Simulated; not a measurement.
# TbSe: a trial structure relaxed, part 2 of 2

The task: take a trial cell of TbSe to zero force and stress.

DFT PBE, scalar-relativistic, plane waves, PAW; 4f electrons in the core of a trivalent norm-conserving potential.

## (4) Another rough relaxation

The end of the coarse run is made exact in the group found at a tolerance of 0.06 Å and reduced to its primitive cell.

File input.yaml:

```yaml
crystal:
  lattice:
    - [3.5465256931, 0.0, 0.0]
    - [0.0, 3.5465256931, 0.0]
    - [0.0, 0.0, 3.5465256931]
  atoms:
    - { symbol: Tb, position: [0.0, 0.0, 0.0] }
    - { symbol: Se, position: [0.5, 0.5, 0.5] }
basis:
  ecutwfc: 690
kpoints:
  mp_grid: { grid: [6, 6, 6] }
hamiltonian:
  xc: pbe
  pseudopotentials:
    kind: paw
    paw: { Tb: "pseudopotentials/pbe/nc/lanthanide_3plus/Tb.nc.paw" }
scf:
  occupations: { method: gaussian, width: 0.1 }
  lower_state_search: "off"
output:
  forces: true
  stress: true
  eigenvalues: true
relax:
  adjacent_minimum: "off"
  f_tol: 0.04
  max_steps: 70
  cell: { stress_tol: 0.4 }
```

Started as:

```console
dft run input.yaml --threads 1 --pin off --max-ram 2560MiB --backend cpu --events-out ev --progress --plain --runs-dir out
```

What it wrote, cut to the lines that bear on the results:

```text
Warning: RAYON_NUM_THREADS=1 ignored (pool sized by the plan → 1); use --threads N
Tb: read from a norm-conserving record beside PAW files; such a site has no one-centre terms, and under a hybrid no exact exchange with its core (scaled_semilocal), whatever hamiltonian.pseudopotentials.frozen_core_exchange says
[...]
Pseudopotentials: kind: paw
Pseudopotential: Tb, nc, valence charge 11, recommended cutoff 680.284656 eV (normal), <dir>
Pseudopotential: Se, paw, valence charge 16, recommended cutoff 420 eV (normal), Se.paw
Functional definition: PBE
[...]
Crystal: 2 atoms, lattice volume = 44.608 Å³
Basis set: ecut = 690 eV, 1839 PW (Γ), exchange–correlation on 64×64×64 points (8 copies of the dense FFT grid, shifted against one another)
Bands: 18, of which v1, the nominal top of the filled ones, is band 14 counted from 1 (13 counted from 0)
Symmetry: 48 space group operations
[...]
  atom   1  Tb    -0.00000000    -0.00000000    -0.00000000
  atom   2  Se     0.00000000    -0.00000000     0.00000000
[...]
--- Stress (GPa, compression-positive) ---
        0.288863      -0.000000       0.000000
       -0.000000       0.288863       0.000000
        0.000000       0.000000       0.288863
  P = ⅓ Tr σ = 0.2889 GPa (2.889 kbar)
--- Band table (eV; the first three rows and the last of 20) ---
  k-point 0: bands = ["-34.6206", "-34.6206", "-34.6206", "-34.6180", "-34.6180", "-32.7488", "-9.3211", "-9.3211", "-9.3211", "-1.0606", "11.6302", "11.6302", "11.6302", "12.2306", "12.2306", "14.8294", "17.3812", "17.3812"]
[...]
--- Relaxed structure (1 steps of the walk, 1 accepted, 1 SCFs on fresh bases) ---
  F+E_penalty+E_count = -6632.60976385 eV   max|allowed force component| = 2.334e-30 eV/Å   (the final SCF, on the basis selected at the relaxed cell)
  cell:  # Å, volume = 44.6076 Å³
    - [3.5465256931, 0.0, 0.0]
    - [0.0, 3.5465256931, 0.0]
    - [0.0, 0.0, 3.5465256931]
  atoms:
    - { symbol: Tb, position: [0.0, 0.0, 0.0] }
    - { symbol: Se, position: [0.5, 0.5, 0.5] }
```

Run time: 4.3 s. Hardware: 1 thread of Intel Xeon Platinum 8375C at 2.90GHz (Ice Lake), shared host; peak memory 0.38 GiB.

Step by step:

| step | energy from step 1 (eV/cell) | largest force component (eV/Å) | pressure (GPa) | volume (Å³) |
| --- | --- | --- | --- | --- |
| 1 | 0.0000 | 0.0000 | 0.29 | 44.61 |
| 2 | 0.0000 | 0.0000 | 0.29 | 44.61 |

Step 1 is the start. Step 2 repeats the geometry before it on a plane-wave basis chosen anew for that cell, so its energy need not be comparable with the rows above.

|  | before | after | change |
| --- | --- | --- | --- |
| a (Å) | 3.547 | 3.547 | 0.0 % |
| b (Å) | 3.547 | 3.547 | 0.0 % |
| c (Å) | 3.547 | 3.547 | 0.0 % |
| volume (Å³/atom) | 22.30 | 22.30 | 0.0 % |
| shortest distance (Å) | 3.071 | 3.071 | 0.0 % |
| space group (0.01 Å) | Pm-3m | Pm-3m | same |

Forces and stress were held to the start's 48 operations: a distortion of lower symmetry was not tested.

## (5) Final relaxation

The end of the coarse run is made exact in the group found at a tolerance of 0.06 Å and reduced to its primitive cell.

input.yaml: that of step 4 with these lines changed.

```diff
@@ -11,3 +11,3 @@
 kpoints:
-  mp_grid: { grid: [6, 6, 6] }
+  mp_grid: { grid: [16, 16, 16] }
 hamiltonian:
@@ -19,3 +19,2 @@
   occupations: { method: gaussian, width: 0.1 }
-  lower_state_search: "off"
 output:
@@ -26,4 +25,4 @@
   adjacent_minimum: "off"
-  f_tol: 0.04
-  max_steps: 70
-  cell: { stress_tol: 0.4 }
+  f_tol: 0.01
+  max_steps: 80
+  cell: { stress_tol: 0.05 }
```

Started as:

```console
dft run input.yaml --threads 1 --pin off --max-ram 2560MiB --backend cpu --events-out ev --progress --plain --runs-dir out
```

What it wrote, cut to the lines that bear on the results:

```text
Warning: RAYON_NUM_THREADS=1 ignored (pool sized by the plan → 1); use --threads N
Tb: read from a norm-conserving record beside PAW files; such a site has no one-centre terms, and under a hybrid no exact exchange with its core (scaled_semilocal), whatever hamiltonian.pseudopotentials.frozen_core_exchange says
[...]
[... 4 set-up lines as earlier in the session ...]
[...]
Crystal: 2 atoms, lattice volume = 44.608 Å³
Basis set: ecut = 690 eV, 1839 PW (Γ), exchange–correlation on 64×64×64 points (8 copies of the dense FFT grid, shifted against one another)
Bands: 18, of which v1, the nominal top of the filled ones, is band 14 counted from 1 (13 counted from 0)
[... 1 set-up line as earlier in the session ...]
[...]
       -0.000404      -0.000000      -0.000000
       -0.000000      -0.000404      -0.000000
       -0.000000      -0.000000      -0.000404
  P = ⅓ Tr σ = -0.0004 GPa (-0.004 kbar)
--- Band table (eV; the first three rows and the last of 165) ---
  k-point 0: bands = ["-34.6632", "-34.6632", "-34.6632", "-34.6606", "-34.6606", "-32.8010", "-9.3732", "-9.3732", "-9.3732", "-1.0918", "11.5848", "11.5848", "11.5848", "12.1945", "12.1945", "14.7617", "17.3277", "17.3277"]
[...]
--- Relaxed structure (3 steps of the walk, 3 accepted, 1 SCFs on fresh bases) ---
  F+E_penalty+E_count = -6632.61336088 eV   max|allowed force component| = 5.259e-31 eV/Å   (the final SCF, on the basis selected at the relaxed cell)
  cell:  # Å, volume = 44.7339 Å³
    - [3.549867466759236, -2.7277738242281454e-34, 9.62964972193618e-35]
    - [-2.7277738242281454e-34, 3.549867466759236, 0.0]
    - [9.62964972193618e-35, 0.0, 3.549867466759236]
  atoms:
    - { symbol: Tb, position: [9.582623917148982e-39, 7.070923768093508e-38, -1.2861935407466759e-49] }
    - { symbol: Se, position: [0.5000000000000001, 0.5000000000000001, 0.5000000000000001] }
```

Run time: 59 s. Hardware: 1 thread of Intel Xeon Platinum 8375C at 2.90GHz (Ice Lake), shared host; peak memory 0.56 GiB.

Relaxation path:

```
step  E - E(step 1) (eV/cell)  largest force component (eV/Å)  pressure (GPa)  volume (Å³)
   1                   0.0000                          0.0000            0.23        44.61
   2                   0.0000                          0.0000           -0.20        44.84
   3                  -0.0001                          0.0000            0.00        44.73
   4                  -0.0001                          0.0000            0.00        44.73
```

Step 1 is the start. Step 4 repeats the geometry before it on a plane-wave basis chosen anew for that cell, so its energy need not be comparable with the rows above.

|  | before | after | change |
| --- | --- | --- | --- |
| a (Å) | 3.547 | 3.550 | +0.1 % |
| b (Å) | 3.547 | 3.550 | +0.1 % |
| c (Å) | 3.547 | 3.550 | +0.1 % |
| volume (Å³/atom) | 22.30 | 22.37 | +0.3 % |
| shortest distance (Å) | 3.071 | 3.074 | +0.1 % |
| space group (0.01 Å) | Pm-3m | Pm-3m | same |

Forces and stress were held to the start's 48 operations: a distortion of lower symmetry was not tested.

## (6) Changed: mp_grid.grid [13, 13, 13], occupations.method tetrahedron_uncorrected, width left out

input.yaml: that of step 5 with these lines changed.

```diff
@@ -11,3 +11,3 @@
 kpoints:
-  mp_grid: { grid: [16, 16, 16] }
+  mp_grid: { grid: [13, 13, 13] }
 hamiltonian:
@@ -18,7 +18,7 @@
 scf:
-  occupations: { method: gaussian, width: 0.1 }
+  occupations: { method: tetrahedron_uncorrected }
 output:
   forces: true
+  eigenvalues: true
   stress: true
-  eigenvalues: true
 relax:
```

Started as:

```console
dft run input.yaml --threads 1 --pin off --max-ram 2560MiB --backend cpu --events-out ev --progress --plain --runs-dir out
```

What it wrote, cut to the lines that bear on the results:

```text
Warning: relax: with tetrahedron occupations the Hellmann–Feynman forces and the energy need not agree along the walk (scf.occupations.method in the input reference, under Limitations); prefer a smearing scheme for the relaxation and re-run the relaxed geometry with tetrahedron [...]
Warning: RAYON_NUM_THREADS=1 ignored (pool sized by the plan → 1); use --threads N
[...]
Tb: read from a norm-conserving record beside PAW files; such a site has no one-centre terms, and under a hybrid no exact exchange with its core (scaled_semilocal), whatever hamiltonian.pseudopotentials.frozen_core_exchange says
[...]
[... 4 set-up lines as earlier in the session ...]
[...]
Crystal: 2 atoms, lattice volume = 44.608 Å³
Basis set: ecut = 690 eV, 1839 PW (Γ), exchange–correlation on 64×64×64 points (8 copies of the dense FFT grid, shifted against one another)
[...]
  atom   2  Se     0.00000000    -0.00000000     0.00000000
[...]
--- Stress (GPa, compression-positive) ---
       -0.000568       0.000000       0.000000
        0.000000      -0.000568       0.000000
        0.000000       0.000000      -0.000568
  P = ⅓ Tr σ = -0.0006 GPa (-0.006 kbar)
--- Band table (eV; the first three rows and the last of 84) ---
  k-point 0: bands = ["-34.6691", "-34.6691", "-34.6691", "-34.6665", "-34.6665", "-32.8010", "-9.3738", "-9.3738", "-9.3738", "-1.0968", "11.5781", "11.5781", "11.5781", "12.1919", "12.1919", "14.7544", "17.3246", "17.3246"]
[...]
--- Relaxed structure (3 steps of the walk, 3 accepted, 1 SCFs on fresh bases) ---
  F+E_penalty+E_count = -6632.58253084 eV   max|allowed force component| = 6.574e-30 eV/Å   (the final SCF, on the basis selected at the relaxed cell)
  cell:  # Å, volume = 44.7492 Å³
    - [3.5502742802687894, 6.269303204385533e-38, 1.0432120532097527e-34]
    - [4.821094164172475e-35, 3.5502742802687894, 8.024708101613482e-36]
    - [1.0432120532097527e-34, 8.024708101613482e-36, 3.5502742802687894]
  atoms:
    - { symbol: Tb, position: [9.68482677952777e-39, 7.070923768132494e-38, 0.0] }
    - { symbol: Se, position: [0.49999999999999994, 0.49999999999999994, 0.49999999999999994] }
```

Run time: 24 s. Hardware: 1 thread of Intel Xeon Platinum 8375C at 2.90GHz (Ice Lake), shared host; peak memory 0.46 GiB.

| run | ending | energy change | pressure (GPa) | gap (eV) | force (eV/Å) | cycles | time |
| --- | --- | --- | --- | --- | --- | --- | --- |
| step 5 | converged | 0 | 0.0 | 0.00 | 0.00 | - | 59 s |
| variant | converged | +12.8 meV/atom (σ→0) | 0.0 | 0.00 | 0.00 | 18 | 24 s |

Changing the k-point mesh and smearing moves the energy by +12.8 meV/atom (σ→0 values). More than one kind of setting changed, and this run alone doesn't tell their shares apart. Cost: 24 s against 59 s. The variant is not converged in its settings.

## (7) Results

What follows sums up all 2 parts. Changes of volume or cell count from the first structure of part 1.

| quantity | value |
| --- | --- |
| symmetry at the end (tolerance 0.05 Å) | space group Pm-3m (No. 221) |
| conventional cell | a = 3.550 Å, b = 3.550 Å, c = 3.550 Å, α = 90.00°, β = 90.00°, γ = 90.00° |
| volume | 22.37 Å³/atom |
| energy over the elements | -1.54 eV/atom |
| gap on the mesh | none (metal) |

In words: The symmetry goes from space group P4/mmm (No. 123) to space group Pm-3m (No. 221), and the volume per atom shrinks by 18.3 % from the first guess. A negative formation energy is needed for stability but isn't enough; other structures and compounds were not set against it here. No finished test with a distortion of lower symmetry is shown, so the end may be a saddle point. Spin-orbit coupling is left out for Tb. The final runs have no spin polarisation, so no magnetic state was tried and one may lie lower. The lanthanide's 4f electrons sit in the core of its potential, so it is trivalent by construction and shows no f bands or moments.
